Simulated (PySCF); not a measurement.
# C3H7Ga: NMR shifts at several levels of theory, part 2 of 2

PySCF 2.14.0. Atoms count from 0.

**9. Nuclear shieldings: KT3/pcSseg-2**

The job: settings as JSON, then the geometry in Å.

```
{"job": {"kind": "nmr", "xc": "KT3", "basis": "pcSseg-2", "pop": false}, "charge": 0, "multiplicity": 1}
C     -1.118682     0.938532    -0.077362
C     -0.736143    -0.133202     0.666028
C      0.048730    -1.274897     0.172610
Ga     1.481378     0.140409     0.042786
H     -1.053310     0.930982    -1.170098
H     -1.583316     1.809337     0.389863
H     -0.855872    -0.054672     1.754659
H     -0.211448    -1.622034    -0.834974
H      0.167319    -2.096024     0.885634
H      2.180872     0.652651     1.344163
H      1.718635     0.683154    -1.404010
```

With the program's defaults for keys left out, this is: GIAO KT3/pcSseg-2 NMR shielding, non-relativistic, gas phase.

The program printed:

```text
coarse grid: 40264 points
cycle   1  E = -2052.9182570707  dE = -3.842e-01  |g| = 7.702e-01  |ddm| = 2.284e+00
cycle   2  E = -2052.7025759842  dE =  2.157e-01  |g| = 1.254e+00  |ddm| = 1.126e+00
cycle   3  E = -2052.9968841900  dE = -2.943e-01  |g| = 1.638e-01  |ddm| = 8.993e-01
cycle   4  E = -2053.0035400683  dE = -6.656e-03  |g| = 7.313e-02  |ddm| = 2.307e-01
cycle   5  E = -2053.0050584831  dE = -1.518e-03  |g| = 2.683e-02  |ddm| = 7.627e-02
cycle   6  E = -2053.0052352422  dE = -1.768e-04  |g| = 1.135e-02  |ddm| = 2.591e-02
cycle   7  E = -2053.0052680996  dE = -3.286e-05  |g| = 2.540e-03  |ddm| = 9.088e-03
cycle   8  E = -2053.0052699013  dE = -1.802e-06  |g| = 6.177e-04  |ddm| = 2.891e-03
final grid: 84520 points
cycle   9  E = -2053.0052965511  dE =  5.468e-08  |g| = 9.157e-04  |ddm| = 4.865e-03
cycle  10  E = -2053.0052958804  dE =  6.707e-07  |g| = 1.817e-03  |ddm| = 2.683e-03
cycle  11  E = -2053.0052967839  dE = -9.036e-07  |g| = 3.376e-04  |ddm| = 1.585e-03
cycle  12  E = -2053.0052968109  dE = -2.697e-08  |g| = 7.892e-05  |ddm| = 3.241e-04
cycle  13  E = -2053.0052968124  dE = -1.539e-09  |g| = 6.025e-06  |ddm| = 5.527e-05
cycle  14  E = -2053.0052968124  dE = -7.276e-12  |g| = 3.441e-06  |ddm| = 6.765e-06
converged SCF energy = -2053.0052968124

GIAO shielding tensors (ppm)
atom      isotropic    diamagn.    paramagn.     s11        s22        s33       span
  0 C       79.280     254.001    -174.721    -11.545     93.345    156.039    167.584
  1 C       54.762     253.083    -198.320    -43.966     48.738    159.515    203.481
  2 C      154.972     244.662     -89.690    127.804    156.716    180.396     52.592
  3 Ga    1607.350    2645.393   -1038.043   1418.276   1451.368   1952.404    534.128
  4 H       26.784      32.652      -5.868     22.243     25.033     33.077     10.834
  5 H       26.357      29.994      -3.638     22.901     25.237     30.931      8.030
  6 H       25.431      30.555      -5.124     22.410     25.518     28.366      5.956
  7 H       29.315      30.298      -0.982     25.331     25.773     36.842     11.511
  8 H       29.031      28.406       0.626     25.404     25.978     35.712     10.308
  9 H       27.814      29.582      -1.768     21.198     22.471     39.774     18.576
 10 H       27.616      30.052      -2.436     21.272     22.866     38.709     17.437
```

Wall time 45 s (1 thread of Arm Neoverse V1, shared host); peak memory 0.84 GiB.

This run: δ C1 126.5, C0 102.0, C2 26.3, Ga3 111, H6 5.92, H5 5.00 ppm.

**10. NMR shieldings: B97-D/pcSseg-2**

Same as in step 9 but for these lines:

```diff
@@ -1,2 +1,2 @@
-{"job": {"kind": "nmr", "xc": "KT3", "basis": "pcSseg-2", "pop": false}, "charge": 0, "multiplicity": 1}
+{"job": {"kind": "nmr", "xc": "B97-D", "basis": "pcSseg-2", "pop": false}, "charge": 0, "multiplicity": 1}
 C     -1.118682     0.938532    -0.077362
```

With the program's defaults for keys left out, this is: GIAO B97-D/pcSseg-2 NMR shielding, non-relativistic, gas phase.

The program printed:

```text
coarse grid: 40264 points
cycle   1  E = -2044.1815661587  dE = -3.827e-01  |g| = 1.058e+00  |ddm| = 2.242e+00
cycle   2  E = -2043.8797386521  dE =  3.018e-01  |g| = 1.741e+00  |ddm| = 1.178e+00
cycle   3  E = -2044.2820001881  dE = -4.023e-01  |g| = 1.991e-01  |ddm| = 9.858e-01
cycle   4  E = -2044.2906383573  dE = -8.638e-03  |g| = 1.058e-01  |ddm| = 2.878e-01
cycle   5  E = -2044.2939814306  dE = -3.343e-03  |g| = 3.397e-02  |ddm| = 1.034e-01
cycle   6  E = -2044.2942414028  dE = -2.600e-04  |g| = 1.557e-02  |ddm| = 3.208e-02
cycle   7  E = -2044.2943013165  dE = -5.991e-05  |g| = 3.199e-03  |ddm| = 1.169e-02
cycle   8  E = -2044.2943041396  dE = -2.823e-06  |g| = 8.550e-04  |ddm| = 3.613e-03
final grid: 84520 points
cycle   9  E = -2044.2943190655  dE =  1.205e-07  |g| = 1.308e-03  |ddm| = 5.183e-03
cycle  10  E = -2044.2943179986  dE =  1.067e-06  |g| = 2.520e-03  |ddm| = 3.207e-03
cycle  11  E = -2044.2943194921  dE = -1.493e-06  |g| = 4.235e-04  |ddm| = 1.892e-03
cycle  12  E = -2044.2943195311  dE = -3.908e-08  |g| = 1.128e-04  |ddm| = 3.645e-04
cycle  13  E = -2044.2943195346  dE = -3.460e-09  |g| = 7.419e-06  |ddm| = 8.385e-05
cycle  14  E = -2044.2943195346  dE = -7.276e-12  |g| = 5.202e-06  |ddm| = 8.725e-06
converged SCF energy = -2044.2943195346

GIAO shielding tensors (ppm)
atom      isotropic    diamagn.    paramagn.     s11        s22        s33       span
  0 C       72.788     253.753    -180.965    -20.935     85.294    154.004    174.939
  1 C       46.672     252.951    -206.279    -56.565     38.634    157.948    214.514
  2 C      150.458     244.971     -94.513    122.039    153.698    175.637     53.598
  3 Ga    1553.389    2642.813   -1089.424   1348.387   1405.192   1906.587    558.200
  4 H       26.784      32.301      -5.517     22.208     25.064     33.078     10.870
  5 H       26.329      30.482      -4.154     23.039     25.335     30.611      7.572
  6 H       25.403      31.078      -5.675     22.407     25.632     28.170      5.762
  7 H       29.347      30.206      -0.860     25.430     25.839     36.771     11.340
  8 H       29.015      28.980       0.035     25.519     26.071     35.456      9.938
  9 H       27.586      29.079      -1.493     20.931     22.240     39.588     18.657
 10 H       27.390      29.501      -2.111     21.026     22.639     38.505     17.479
```

Run time: 45 s. Hardware: 1 thread of Arm Neoverse V1, shared host; peak memory 0.84 GiB.

This run: δ C1 132.4, C0 106.2, C2 28.6, Ga3 127, H6 5.99, H5 5.07 ppm.

**11. NMR shieldings: B3LYP/pcSseg-2**

Same as in step 10 but for these lines:

```diff
@@ -1,2 +1,2 @@
-{"job": {"kind": "nmr", "xc": "B97-D", "basis": "pcSseg-2", "pop": false}, "charge": 0, "multiplicity": 1}
+{"job": {"kind": "nmr", "xc": "B3LYP", "basis": "pcSseg-2", "pop": false}, "charge": 0, "multiplicity": 1}
 C     -1.118682     0.938532    -0.077362
```

Level: GIAO B3LYP/pcSseg-2 NMR shielding, non-relativistic, gas phase.

The program printed:

```text
coarse grid: 40264 points
cycle   1  E = -2043.3784121210  dE = -3.160e-01  |g| = 1.228e+00  |ddm| = 2.207e+00
cycle   2  E = -2043.2224478886  dE =  1.560e-01  |g| = 1.750e+00  |ddm| = 9.521e-01
cycle   3  E = -2043.4878098742  dE = -2.654e-01  |g| = 1.120e-01  |ddm| = 6.563e-01
cycle   4  E = -2043.4893906604  dE = -1.581e-03  |g| = 3.634e-02  |ddm| = 1.100e-01
cycle   5  E = -2043.4897637183  dE = -3.731e-04  |g| = 1.018e-02  |ddm| = 3.675e-02
cycle   6  E = -2043.4897875216  dE = -2.380e-05  |g| = 3.036e-03  |ddm| = 8.382e-03
cycle   7  E = -2043.4897894684  dE = -1.947e-06  |g| = 1.306e-03  |ddm| = 2.796e-03
final grid: 84520 points
cycle   8  E = -2043.4897862206  dE =  1.017e-06  |g| = 2.407e-03  |ddm| = 4.289e-03
cycle   9  E = -2043.4897821864  dE =  4.034e-06  |g| = 4.595e-03  |ddm| = 4.429e-03
cycle  10  E = -2043.4897877377  dE = -5.551e-06  |g| = 1.913e-04  |ddm| = 2.919e-03
cycle  11  E = -2043.4897877465  dE = -8.763e-09  |g| = 2.333e-05  |ddm| = 1.338e-04
cycle  12  E = -2043.4897877466  dE = -1.783e-10  |g| = 4.076e-06  |ddm| = 2.653e-05
converged SCF energy = -2043.4897877466

GIAO shielding tensors (ppm)
atom      isotropic    diamagn.    paramagn.     s11        s22        s33       span
  0 C       68.272     252.381    -184.108    -33.579     83.633    154.763    188.342
  1 C       39.363     251.425    -212.062    -73.848     32.437    159.501    233.348
  2 C      152.574     243.026     -90.451    123.985    154.489    179.249     55.264
  3 Ga    1569.399    2639.450   -1070.050   1368.411   1422.885   1916.902    548.491
  4 H       26.752      32.131      -5.380     22.116     24.975     33.165     11.050
  5 H       26.316      30.657      -4.341     23.031     25.234     30.684      7.653
  6 H       25.345      31.112      -5.768     22.234     25.800     28.000      5.766
  7 H       29.432      30.183      -0.751     25.378     25.928     36.989     11.611
  8 H       29.121      29.304      -0.183     25.555     26.021     35.787     10.232
  9 H       27.669      28.870      -1.201     20.961     22.270     39.776     18.815
 10 H       27.481      29.238      -1.756     21.060     22.666     38.719     17.659
```

It took 29 s on 1 thread of Arm Neoverse V1, shared host; peak memory 1.1 GiB.

This run: δ C1 139.8, C0 110.9, C2 26.6, Ga3 125, H6 6.04, H5 5.07 ppm.

**12. Run by run: NMR shifts**

Shifts (ppm) of some atoms, chosen among heavy atoms and hydrogens apart, means over like atoms, with basis size and wall time:

```csv
run,C1,C0,C2,H6,H9,H7,Ga3,functions,time
HF/pcSseg-2,144.3,109.7,15.1,6.19,3.40,1.72,87,269,18 s
LDA/pcSseg-2,140.8,115.7,31.6,6.19,4.25,2.34,169,269,39 s
PBE/pcSseg-2,136.0,110.4,29.3,6.09,3.95,2.26,138,269,45 s
BLYP/pcSseg-2,136.6,109.1,29.6,5.99,3.93,2.22,135,269,45 s
BP86/pcSseg-2,135.7,110.3,29.7,6.05,4.00,2.25,134,269,45 s
OPBE/pcSseg-2,131.3,107.2,27.4,6.19,3.81,2.23,121,269,45 s
KT2/pcSseg-2,127.1,103.9,27.3,5.89,3.84,2.24,123,269,45 s
KT3/pcSseg-2,126.5,102.0,26.3,5.92,3.64,2.18,111,269,45 s
B97-D/pcSseg-2,132.4,106.2,28.6,5.99,3.91,2.21,127,269,45 s
B3LYP/pcSseg-2,139.8,110.9,26.6,6.04,3.81,2.11,125,269,29 s
```

**13. Outcome**

The summary covers parts 1 to 2.

| quantity | value |
| --- | --- |
| 13C shifts against TMS (HF/pcSseg-2) | 144.3, 109.7, 15.1 ppm |
| 1H shifts against TMS (HF/pcSseg-2, means over atoms taken as alike) | 6.19, 5.03, 4.70, 3.40, 1.72 ppm |
| 71Ga shifts against GaH4- (HF/pcSseg-2) | 87 ppm |
| range of the shift of Ga3 | 87 to 169 ppm |

**Reading.** Single values in the summary come from the first sound run of each kind (HF/pcSseg-2), which need not be the best level. C1 (alkene CH) lies farthest downfield among carbon, at 144.3 ppm; an sp2 carbon of a C=C bond. The most deshielded hydrogen is H6 (hydrogen on an alkene CH), at 6.19 ppm: olefinic region. At HF/pcSseg-2: The largest span, 464 ppm, is at Ga3, where the paramagnetic term is -896 ppm. Across the 10 runs the shift of Ga3 moves most, between 87 (HF/pcSseg-2) and 169 ppm (LDA/pcSseg-2). Spin-orbit coupling is left out, which matters for shieldings and couplings at and beside the heavy atoms.
